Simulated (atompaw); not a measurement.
# Mg: generating and testing a PAW (atompaw) potential

Aim: build the potential from the settings below, then test how well it stands in for the atom: scattering, ghost states and the plane-wave cutoff that it needs.

Method: atompaw 4.2.0.5, PBEsol, scalar-relativistic.

## 1. The design

Typed settings, in words:

* element: magnesium (Mg, Z = 12)
* type: PAW
* frozen core: [Ne]
* valence charge: 2
* reference configuration: 3s2 3p0
* partial waves: 3s (bound): rc 3.00 bohr; 3s channel at 0.9 Ry: rc 2.70 bohr; 3p (bound, empty): rc 3.00 bohr; 3p channel at 4.05 Ry: rc 3.00 bohr; 3d channel at 0.4 Ry: rc 3.00 bohr; 3d channel at 2.45 Ry: rc 3.00 bohr
* local potential: bessel scheme, radius 2.45 bohr
* core correction: smooth core density matched at 2.45 bohr
* augmentation charge: besselshape compensation charge, radius 2.20 bohr; PAW radius 3.00 bohr; waves and projectors: modrrkj vanderbiltortho

The nodes and maxima of the atom's own shells, from an earlier all-electron run, set the scale for the radii.

All-electron outer shells of the reference configuration (PBEsol, scalar-relativistic, ld1.x):

```csv
shell,level (eV),outermost node (bohr),outermost maximum (bohr)
2s,-79.59,0.18,0.55
2p,-46.55,–,0.48
3s,-4.68,0.90,2.56
3p,-1.30,0.96,3.50
```

## 2. The generation run

Input file Mg.input:

```
Mg 12
GGA-PBESOL scalarrelativistic loggrid 1500 logderivrange -2 5 176
3 3 0 0 0 0
3 1 0
0 0 0
c
c
v
c
v
2
3.00 2.20 2.45 2.45
y
0.9
n
y
4.05
n
y
0.4
y
2.45
n
modrrkj vanderbiltortho besselshape
bessel
3.00
2.70
3.00
3.00
3.00
3.00
PWSCFOUT
UPFDX 0.0125d0 UPFXMIN -7.d0 UPFZMESH 12.d0
END
```

Started as:

```sh
$ atompaw < Mg.input > Mg.log
```

Output in the file Mg (summary file):

```text
 Completed calculations for Mg (AE)

 Exchange-correlation type: GGA, Perdew-Burke-Ernzerhof modified (PBEsol)

 Radial integration grid is logarithmic 
 r0 =   6.5145318E-04 h =   7.8174382E-03   n =      1500 rmax =   8.0000000E+01

 Scalar relativistic calculation

 AEatom converged in  30 iterations
   nz     =  12.00
   delta  =       2.445662254145E-15

 All Electron Orbital energies:         
  n  l      occupancy      energy
  1  0      2.0000000E+00 -9.2361483E+01
  2  0      2.0000000E+00 -5.8500054E+00
  3  0      2.0000000E+00 -3.4392983E-01
  2  1      6.0000000E+00 -3.4214403E+00
  3  1      0.0000000E+00 -9.5941070E-02

 Total energy
   Total                    :     -399.68075703286763

 ---
 Completed calculations for Mg (SC)

 Exchange-correlation type: GGA, Perdew-Burke-Ernzerhof modified (PBEsol)

 Radial integration grid is logarithmic 
 r0 =   6.5145318E-04 h =   7.8174382E-03   n =      1500 rmax =   8.0000000E+01

 Scalar relativistic calculation

 SCatom converged in   3 iterations
   nz     =  12.00
   delta  =       1.236553175762E-17

 Valence Electron Orbital energies:         
  n  l      occupancy      energy
   3  0      2.0000000E+00 -3.4392984E-01
   3  1      0.0000000E+00 -9.5941070E-02

 Total energy
   Total                    :     -399.68075703494389
   Valence                  :      -32.59286131386030

 PAW parameters: 
       lmax =            2
         rc =    2.9996439433990512     
        irc =         1080
   rc_shape =    2.2112016247536781     
    rc_vloc =    2.4670195577665224     
    rc_core =    2.4670195577665224     
   Vloc: truncated form - Vps(r)=A.sin(qr)/r for r<rc
   Projector type: modified RKKJ projectors + Vanderbilt ortho.
   Bessel compensation charge shape zeroed at   2.2112E+00

 Number of basis functions     6
 No.   n  nodes  l      Energy         Cp coeff         Occ
  1    3    2    0   -0.3439298E+00 -0.4892557E+01  0.2000000E+01
  2  999    3    0    0.9000000E+00  0.1937436E-01  0.0000000E+00
  3    3    1    1   -0.9594107E-01 -0.7850424E+02  0.0000000E+00
  4  999    2    1    0.4050000E+01 -0.1574464E+01  0.0000000E+00
  5  999    0    2    0.4000000E+00  0.6923172E+02  0.0000000E+00
  6  999    1    2    0.2450000E+01  0.1641993E+01  0.0000000E+00

 Eigenvalues of overlap operator (in the basis of projectors):
    1        1.84671463E-02
    2        2.75997966E-01
    3        6.09687693E-01
    4        8.59353793E-01
    5        6.29161519E+00
    6        8.20447968E+00

 Orbital leakage outside PAW augmentation regions
   orb  is_core?  %out_of_sphere
   1 0    T           0.00
   2 0    T           0.00
   3 0    F          48.71
   2 1    T           0.02
   3 1    F          76.93

 Summary of PAW energies
   Total valence energy     :    -32.59291240909464
   Smooth energy            :      1.93694216619848
   One center               :    -34.52985457529312
   Smooth kinetic           :      0.47588258345994
   Vloc energy              :      0.39208355377310
   Smooth exch-corr         :     -0.84863495885823
   One-center xc            :    -30.91024309167194

  Detected negative values for pseudo core + nhat
    which may cause trouble 
  Please try reducing rc_core and or adjusting compensation charge shape
```

Run time: 3 s. Hardware: 1 thread of Intel Xeon Platinum 8259CL at 2.50GHz, shared host.

Partial waves on a coarse radial grid (AE all-electron, PS pseudo):

```
r (bohr)    3s AE   3s PS
   0.115   0.0888  0.0426
   0.231  -0.0821  0.0854
   0.346  -0.2033  0.1273
   0.462  -0.2415  0.1691
   0.577  -0.2167  0.2096
   0.692  -0.1544  0.2491
   0.808  -0.0724  0.2877
   0.923   0.0156  0.3246
   1.038   0.1028  0.3598
   1.154   0.1856  0.3935
   1.269   0.2602  0.4249
   1.385   0.3271  0.4544
   1.500   0.3847  0.4813
   1.615   0.4340  0.5056
   1.731   0.4760  0.5276
   1.846   0.5105  0.5465
   1.962   0.5387  0.5627
   2.077   0.5606  0.5759
   2.192   0.5769  0.5860
   2.308   0.5882  0.5931
   2.423   0.5948  0.5972
   2.538   0.5973  0.5982
   2.654   0.5961  0.5964
   2.769   0.5919  0.5919
   2.885   0.5848  0.5848
   3.000   0.5754  0.5754
```

## 3. Scattering by logarithmic derivatives

Taken from the files of the generation run. The phase is arctan(r·u′/u) with u = r·R, unwrapped, with energies in Ry. A pole is an energy at which the radial function vanishes at the test radius. The pseudo phase is shifted by a multiple of π to meet the all-electron one at the reference energy. Levels narrower than the energy grid can be missing from the poles. The last column is the largest difference on the grid between −1 and +1 Ry.

```tsv
channel	radius (bohr)	reference (Ry)	poles AE	poles PS	window around the reference with phases within 0.05 rad (Ry)	largest difference near zero (rad)
s	3.00	-0.34	0.71	0.90	-0.4 to -0.3	0.128
p	3.00	-0.10	1.37	1.36	the whole range	0.002
d	3.00	0.40	2.01	1.74	below 0.5	0.131
```

Phases (rad) along the scan:

```
E (Ry)    d AE    d PS    s AE    s PS
 -2.00   1.346   1.348   1.281   1.252
 -1.52   1.318   1.320   1.209   1.164
 -1.04   1.277   1.280   1.044   0.965
 -0.56   1.208   1.213   0.376   0.249
 -0.08   1.069   1.075  -1.112  -1.030
  0.40   0.644   0.629  -1.475  -1.414
  0.88  -0.717  -0.848  -1.609  -1.566
  1.36  -1.336  -1.415  -1.702  -1.674
  1.84  -1.527  -1.600  -1.805  -1.799
  2.32  -1.638  -1.734  -1.989  -2.053
  2.80  -1.748  -1.929  -2.582  -3.027
  3.28  -1.946  -2.536  -3.945  -4.153
  3.76  -2.771  -3.966  -4.391  -4.432
  4.24  -4.201  -4.394  -4.538  -4.540
  4.72  -4.496  -4.532  -4.612  -4.598
```

## 4. Plane-wave convergence, by spherical Bessel functions

A separate test, outside the generator: the pseudo-atom's Hamiltonian at the reference potential is diagonalised in spherical Bessel functions j_l(qr) that vanish at 20 bohr, with q² up to the cutoff.

All-electron valence levels (Ry): 3s -0.3439, 3p -0.0959. The lowest levels of each channel (Ry) by cutoff; the last column sums, over occupied levels, occupation times the distance from the level at 400 Ry. A positive value at high cutoff is not a bound level.

```
cutoff (Ry)     s #1     p #1    d #1    f #1  Σ f·Δε (mRy)
          6  -0.3439  -0.0959  0.0548  0.1084           0.0
          8  -0.3439  -0.0959  0.0548  0.1084           0.0
         10  -0.3439  -0.0959  0.0548  0.1084           0.0
        400  -0.3439  -0.0959  0.0548  0.1084           0.0
```

The sum stays within 10 mRy from 6 Ry or less and within 1 mRy from 6 Ry or less. The sum leaves out empty levels, which can need more. Ghost test: no level below the all-electron spectrum of its channel (s, p, d, f tested).

## 5. Summary of results

| quantity | value |
| --- | --- |
| cutoffs for 10 and 1 mRy, occupied levels | 6 Ry or less and 6 Ry or less |
| bound ghosts | none found |
| largest phase difference near zero energy, channels read | 0.131 rad |
| lowest eigenvalue of the overlap (Bessel basis) | 0.072 (s) |
| share of valence orbitals outside the PAW sphere | 3s 49 %, 3p 77 % |
| UPF file | not written |

In words: By its cutoff, 6 Ry or less for the looser tolerance, it is soft on the atom at that tolerance. It is free of bound ghosts as far as tested. Of the channels read, d scatters worst near zero energy, by up to 0.13 rad. The pseudo core plus compensation charge is negative at some radii, so no UPF file was written. All of this concerns the isolated atom, not yet a solid.
